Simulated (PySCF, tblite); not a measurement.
**C₈H₇BrSi: geometry, infrared bands and NMR shifts**

Wanted: the infrared bands and NMR shifts of C₈H₇BrSi (`Brc1cccc2c1C=C[SiH2]2`), by calculation.

Computed with tblite 0.8.0 and PySCF 2.14.0, with density-fitted response routines of our own, on a single molecule in the gas phase. Atoms count from 0, in the outputs and in this text.

## Step 1: Starting geometry

17 atoms, charge 0, multiplicity 1; geometry from: force field or distance geometry start.

Bonds of the start (Å): Br0–C1 1.89, C1–C2 1.42, C2–C3 1.39, C3–C4 1.40, C4–C5 1.40, C5–C6 1.42, C6–C7 1.47, C7–C8 1.35, C8–Si9 1.86, C6–C1 1.39, Si9–C5 1.88, C2–H10 1.08, C3–H11 1.09, C4–H12 1.08, C7–H13 1.08, C8–H14 1.09, Si9–H15 1.49, Si9–H16 1.48.

## Step 2: Relaxing the molecule with GFN2-xTB

Job settings and geometry (Å):

```
{"job": {"kind": "relax", "xc": "GFN2-xTB", "basis": "xTB"}, "charge": 0, "multiplicity": 1}
Br     0.523400     3.458200    -0.360400
C      0.790800     1.599200    -0.191000
C      2.125200     1.123200    -0.165900
C      2.388900    -0.234200    -0.048900
C      1.349100    -1.165600     0.085900
C      0.032800    -0.698100     0.063900
C     -0.255900     0.689000    -0.067000
C     -1.698000     0.994000    -0.051200
C     -2.495700    -0.090600     0.073600
Si    -1.555700    -1.694100     0.211600
H      2.943200     1.821600    -0.261900
H      3.417900    -0.588500    -0.031600
H      1.568800    -2.221500     0.188000
H     -2.072100     2.000300    -0.148900
H     -3.582800    -0.069100     0.101800
H     -1.712700    -2.332800     1.548600
H     -1.774300    -2.579000    -0.956500
```

Command:

```bash
$ OMP_NUM_THREADS=1 python probes_run.py task.json out
```

This one command runs all jobs of the session in turn.

Output:

```text
step      E/eV     max force
  0    -720.19432    1.444
  1    -720.24861    0.523
  2    -720.27034    0.432
  3    -720.28887    0.317
  4    -720.29685    0.253
  5    -720.30479    0.207
  6    -720.31001    0.187
  7    -720.31461    0.180
  8    -720.31912    0.220
  9    -720.32287    0.170
 10    -720.32497    0.113
 11    -720.32598    0.070
 12    -720.32653    0.055
 13    -720.32695    0.056
 14    -720.32730    0.050
 15    -720.32754    0.039
 16    -720.32767    0.022
 17    -720.32775    0.020
 18    -720.32782    0.021
 19    -720.32789    0.027
 20    -720.32795    0.023
 21    -720.32800    0.024
 22    -720.32804    0.020
 23    -720.32808    0.014
 24    -720.32810    0.011
 25    -720.32812    0.014
 26    -720.32814    0.017
 27    -720.32815    0.012
 28    -720.32816    0.006
```

Along the way:

```
step  energy from step 0 (eV)  largest force (eV/Å)
   0                   0.0000                1.4444
   1                  -0.0543                0.5228
   2                  -0.0760                0.4318
   3                  -0.0946                0.3174
   4                  -0.1025                0.2533
   5                  -0.1105                0.2067
   6                  -0.1157                0.1871
   7                  -0.1203                0.1801
   8                  -0.1248                0.2198
   9                  -0.1286                0.1698
  10                  -0.1307                0.1130
  11                  -0.1317                0.0704
  12                  -0.1322                0.0550
  13                  -0.1326                0.0557
  14                  -0.1330                0.0505
  15                  -0.1332                0.0386
  16                  -0.1334                0.0222
  17                  -0.1334                0.0203
  18                  -0.1335                0.0205
  19                  -0.1336                0.0271
  20                  -0.1336                0.0233
  21                  -0.1337                0.0244
  22                  -0.1337                0.0203
  23                  -0.1338                0.0140
  24                  -0.1338                0.0110
  25                  -0.1338                0.0141
  26                  -0.1338                0.0166
  27                  -0.1338                0.0117
  28                  -0.1338                0.0058
```

Distances of close pairs at the start and the end, largest changes first:

```
   bond  before (Å)  after (Å)  change (Å)
  C1–C2       1.417      1.387      -0.030
 Br0–C1       1.886      1.914      +0.028
Si9–H15       1.490      1.463      -0.027
  C6–C7       1.474      1.455      -0.019
 C8–Si9       1.864      1.883      +0.019
Si9–H16       1.482      1.463      -0.019
  C4–C5       1.397      1.379      -0.018
  C5–C6       1.423      1.408      -0.015
```

The end geometry stands in the next job.

## Step 3: Harmonic vibrations with GFN2-xTB

Job settings and geometry (Å):

```
{"job": {"kind": "ir", "xc": "GFN2-xTB", "basis": "xTB"}, "charge": 0, "multiplicity": 1}
Br     0.447876     3.421231    -0.358289
C      0.791387     1.547425    -0.178249
C      2.111216     1.121704    -0.170407
C      2.392975    -0.225514    -0.041326
C      1.359735    -1.146765     0.079825
C      0.047060    -0.725576     0.071886
C     -0.253112     0.643924    -0.058775
C     -1.672975     0.960726    -0.053368
C     -2.515072    -0.071408     0.073562
Si    -1.572393    -1.695423     0.212889
H      2.909151     1.842603    -0.264763
H      3.421031    -0.555345    -0.035313
H      1.585434    -2.198269     0.180561
H     -1.986818     1.990521    -0.149278
H     -3.583018     0.069247     0.087510
H     -1.712788    -2.361547     1.507948
H     -1.776686    -2.605505    -0.914324
```

Output:

```text
mode    cm-1     km/mol
  1      84.1      0.03
  2     153.7      0.50
  3     157.2      1.15
  4     186.7      0.50
  5     276.9      1.19
  6     304.9      0.09
  7     347.8      1.21
  8     425.2      6.98
  9     432.2     19.11
 10     462.8      8.47
 11     518.0      2.06
 12     527.0     45.87
 13     534.7     46.81
 14     600.0     58.71
 15     644.0     72.11
 16     658.2      1.25
 17     727.3     45.31
 18     754.1    190.82
 19     778.3      9.77
 20     791.8    105.87
 21     800.8     32.63
 22     835.5     18.02
 23     897.0      0.54
 24     911.7      0.70
 25     920.1      0.09
 26    1043.2     45.34
 27    1112.3     16.72
 28    1115.6      0.48
 29    1172.1      1.46
 30    1206.3      2.38
 31    1232.7      9.74
 32    1297.4      5.82
 33    1334.4      2.60
 34    1411.5      2.52
 35    1423.2     25.01
 36    1548.3     20.54
 37    1576.1      2.65
 38    1593.6     20.81
 39    2260.6    432.53
 40    2264.0    200.86
 41    3069.2     35.08
 42    3076.6     12.28
 43    3087.0     48.32
 44    3098.4     28.92
 45    3101.4     30.53
```

The strongest bands and the atoms that carry them (share of the mass-weighted mode):

```
cm⁻¹  km/mol                                 atoms
 535    46.8  H15 23 %, H16 23 %, C5 21 %, C1 18 %
 600    58.7           H16 23 %, H15 23 %, C7 16 %
 644    72.1  H15 21 %, H16 21 %, C7 14 %, C8 11 %
 754   190.8           H16 31 %, H15 31 %, C8 13 %
 792   105.9                     C8 31 %, Si9 20 %
2261   432.5                    H15 48 %, H16 47 %
2264   200.9                    H16 49 %, H15 49 %
3087    48.3          H11 46 %, H10 25 %, H12 22 %
```

## Step 4: Shielding tensors: PBE0/pcSseg-1

Settings changed since step 3:

```diff
@@ -1,2 +1,2 @@
-{"job": {"kind": "ir", "xc": "GFN2-xTB", "basis": "xTB"}, "charge": 0, "multiplicity": 1}
+{"job": {"kind": "nmr", "xc": "PBE0", "basis": "pcSseg-1"}, "charge": 0, "multiplicity": 1}
 Br     0.447876     3.421231    -0.358289
```

Method: GIAO PBE0/pcSseg-1 NMR shielding, non-relativistic, gas phase.

Output:

```text
coarse grid: 72488 points
cycle   1  E = -3171.5294139203  dE =  5.728e-01  |g| = 7.967e-01  |ddm| = 4.657e+00
cycle   2  E = -3171.5000298610  dE =  2.938e-02  |g| = 6.492e-01  |ddm| = 1.142e+00
cycle   3  E = -3171.5660082557  dE = -6.598e-02  |g| = 2.686e-01  |ddm| = 8.813e-01
cycle   4  E = -3171.5837040469  dE = -1.770e-02  |g| = 9.213e-02  |ddm| = 3.718e-01
cycle   5  E = -3171.5858212782  dE = -2.117e-03  |g| = 1.598e-02  |ddm| = 1.265e-01
cycle   6  E = -3171.5858873678  dE = -6.609e-05  |g| = 5.479e-03  |ddm| = 2.626e-02
cycle   7  E = -3171.5858938618  dE = -6.494e-06  |g| = 2.315e-03  |ddm| = 8.312e-03
final grid: 152272 points
cycle   8  E = -3171.5858873845  dE =  3.876e-06  |g| = 4.414e-03  |ddm| = 7.946e-03
cycle   9  E = -3171.5858716738  dE =  1.571e-05  |g| = 8.702e-03  |ddm| = 1.421e-02
cycle  10  E = -3171.5858927967  dE = -2.112e-05  |g| = 3.519e-04  |ddm| = 9.641e-03
cycle  11  E = -3171.5858928317  dE = -3.503e-08  |g| = 6.663e-05  |ddm| = 5.254e-04
cycle  12  E = -3171.5858928325  dE = -8.531e-10  |g| = 2.677e-05  |ddm| = 9.814e-05
converged SCF energy = -3171.5858928325

GIAO shielding tensors (ppm)
atom      isotropic    diamagn.    paramagn.     s11        s22        s33       span
  0 Br    2071.810    3122.457   -1050.647   1604.863   1725.973   2884.594   1279.731
  1 C       45.123     250.538    -205.416    -34.197     58.575    110.989    145.186
  2 C       46.821     249.612    -202.790    -54.350     42.994    151.820    206.169
  3 C       53.405     255.056    -201.651    -53.390     44.342    169.261    222.651
  4 C       48.603     251.433    -202.830    -63.097     34.425    174.480    237.577
  5 C       43.861     257.474    -213.613    -42.773      3.228    171.130    213.903
  6 C       32.454     253.355    -220.901    -59.161     14.597    141.926    201.088
  7 C       26.711     248.421    -221.711    -91.840     41.198    130.774    222.614
  8 C       51.849     260.866    -209.017    -55.623     42.611    168.558    224.181
  9 Si     388.315     882.309    -493.994    320.594    393.205    451.146    130.551
 10 H       23.977      30.238      -6.261     18.976     22.944     30.010     11.034
 11 H       24.343      29.693      -5.350     20.883     25.002     27.144      6.261
 12 H       24.007      31.139      -7.132     19.886     24.152     27.981      8.095
 13 H       23.519      30.934      -7.415     19.355     19.949     31.253     11.898
 14 H       25.228      29.094      -3.866     24.155     24.365     27.165      3.010
 15 H       26.775      28.787      -2.012     23.338     24.747     32.240      8.902
 16 H       26.776      28.788      -2.011     23.341     24.747     32.241      8.901
```

Wall time 68 s (1 thread of Arm Neoverse V1, shared host); peak memory 1.2 GiB.

The references, computed at this level on geometries of the same kind, shield at (ppm): ¹H TMS 31.72, ¹³C TMS 186.9, ²⁹Si TMS 349.2, ⁷⁹Br HBr 2622. Their shielding less the atom's gives the shift. The references are single molecules in the gas phase. Atoms listed in one row are averaged.

```
   atoms                                                environment  σ (ppm)  δ (ppm)  δ scaled to CDCl3
      C7                                                  alkene CH     26.7    160.2              154.5
      C6                                substituted aromatic carbon     32.5    154.5              148.8
      C5                                substituted aromatic carbon     43.9    143.1              137.7
      C1                            aromatic carbon bearing bromine     45.1    141.8              121.6
      C2                                                aromatic CH     46.8    140.1              134.8
      C4                                                aromatic CH     48.6    138.3              133.1
      C8                                                  alkene CH     51.8    135.1              129.9
      C3                                                aromatic CH     53.4    133.5              128.4
     H13                                   hydrogen on an alkene CH    23.52     8.20               7.83
     H10                                 hydrogen on an aromatic CH    23.98     7.74               7.40
     H12                                 hydrogen on an aromatic CH    24.01     7.71               7.37
     H11                                 hydrogen on an aromatic CH    24.34     7.37               7.06
     H14                                   hydrogen on an alkene CH    25.23     6.49               6.22
H15, H16  hydrogen on a silicon bonded to 2 C, in a 5-membered ring    26.78     4.94                  –
     Br0                                        bromine bonded to C     2072      550                  –
     Si9           silicon bonded to 2 C, 2 H, in a 5-membered ring    388.3    -39.2                  –
```

The scaled column applies a straight-line fit of computed shieldings to shifts measured in CDCl3, with any fitted terms for Cl, Br or S neighbours (root-mean-square error 0.16 ppm for H, 1.9 ppm for C).

The run also stored atomic charges by several schemes (e):

```
atoms  Mulliken    IAO  Hirshfeld  ESP fit
  Br0     -0.12  -0.01      -0.01    -0.01
   C1     -0.19  -0.06       0.00    -0.47
   C2      0.06  -0.15      -0.06     0.18
   C3     -0.06  -0.15      -0.04    -0.34
   C4     -0.03  -0.14      -0.05    -0.03
   C5     -0.35  -0.26      -0.09    -0.34
   C6     -0.04  -0.01      -0.01     0.63
   C7      0.01  -0.12      -0.04    -0.34
   C8     -0.36  -0.43      -0.14    -0.33
  Si9      0.76   0.75       0.34     0.42
```

Mayer bond orders: Br0–C1 1.11, C1–C2 1.38, C2–C3 1.45, C3–C4 1.40, C4–C5 1.47, C5–C6 1.37, C6–C7 1.12, C7–C8 1.82, C8–Si9 0.91, C6–C1 1.25, Si9–C5 0.84.

Ring of atoms C1, C2, C3, C4, C5, C6: NICS(0) -7.3, NICS(1) -10.0, NICS(1)zz -23.8 ppm (means of both faces).

Ring of atoms C5, C6, C7, C8, Si9: NICS(0) 2.8, NICS(1) -0.9, NICS(1)zz 5.3 ppm (means of both faces).

Orbitals, density, ELF and potential are computed afterwards from the orbital file.

Frontier orbitals at PBE0/pcSseg-1, with the share of their density that lies nearest to each atom:

```
orbital  energy (eV)                                       lies on
   HOMO        -6.77     C8 21 %; C3, C6 about 14 % each; Br0 12 %
   LUMO        -1.65  C8 18 %; C5, C6, C7 about 13 % each; C3 10 %
```

ELF in a plane through or near 15 of the atoms.

Ten even steps from ' ' (0.00) to '@' (1.00):
```
                                                        
                                                        
              ..::----====--                            
            --++####++##%%##::                          
          ..**%%%%--++++**%%  ::@@@@##                  
            --##%%----::**++  %%@@@@%%                  
                ::++##%%==  ..%%@@@@==  ::##%%++        
        ##@@%%==..==--  **++******..##++%%@@@@@@--      
      --@@@@@@@@++%%**--%%==::@@==%%++--%%@@@@@@--      
      ..##@@@@####..**::========..==++::****++::        
            ..++%%%%==  ::++::**++----##%%--            
          ==####..++%%**####::%%%%--**==..::            
        **@@@@@@%%++%%::####++%%**..++  ::::            
        ++@@@@@@##..==%%%%##  ..::..::==--::            
          ==##++    ##@@@@@@..    ..::::..              
                    ##@@@@@@..                          
                      ..::..                            
                                                        
                                                        
                                                        
```
The map spans 12.0 Å across and 11.4 Å up, centred on the molecule. Atoms in the plane (x, y in Å): Br0 (-1.5, 3.1), C1 (-1.2, 1.2), C2 (-2.4, 0.4), C3 (-2.2, -1.0), C4 (-0.9, -1.5), C5 (0.2, -0.7), C6 (0.0, 0.7), C7 (1.3, 1.4), C8 (2.4, 0.7), Si9 (2.0, -1.1), H10 (-3.3, 0.8), H11 (-3.1, -1.6), H12 (-0.8, -2.6), H13 (1.3, 2.5), H14 (3.4, 1.2).

On the surface of density 0.002 e/bohr³ the electrostatic potential runs from -0.58 V near Br0 to 1.24 V near Si9.

## Step 5: Summary of results

| quantity | value |
| --- | --- |
| strongest single infrared mode (GFN2-xTB) | 2261 cm⁻¹, 433 km/mol |
| zero-point energy (GFN2-xTB) | 72.6 kcal/mol |
| ¹³C shifts against TMS (PBE0/pcSseg-1) | 160.2, 154.5, 143.1, 141.8, 140.1, 138.3, 135.1, 133.5 ppm |
| ¹H shifts against TMS (PBE0/pcSseg-1, means over atoms taken as alike) | 8.20, 7.74, 7.71, 7.37, 6.49, 4.94 ppm |
| ⁷⁹Br shifts against HBr (PBE0/pcSseg-1) | 550 ppm |
| ²⁹Si shifts against TMS (PBE0/pcSseg-1) | -39.2 ppm |
| surface potential, least and greatest | -0.58 V and 1.24 V |

**Reading.** The optimisation took 28 steps and gained 0.134 eV; among the close pairs (by a distance rule), C1–C2 changed most, from 1.417 to 1.387 Å. All 45 modes are real, so the xTB geometry is a minimum. Unscaled tight-binding wavenumbers are off by several per cent, some by more. Its intensities can rank the bands wrongly. C1 stands next to heavy halogen, whose spin-orbit shielding this run leaves out, so the computed shift lies too far downfield, most of all for carbon beside Br or I. At PBE0/pcSseg-1: The widest tensor belongs to Br0: span 1280 ppm, with a paramagnetic part of -1051 ppm. NICS(1)zz of -24 ppm above the planar ring from C1 marks a diatropic (aromatic) ring current. By nearest atom (PBE0/pcSseg-1), the HOMO sits on C8 21 %; C3, C6 about 14 % each and the LUMO on C8 18 %; C5, C6, C7 about 13 % each. Spin-orbit coupling is left out, which matters for shieldings and couplings at and beside the heavy atoms.
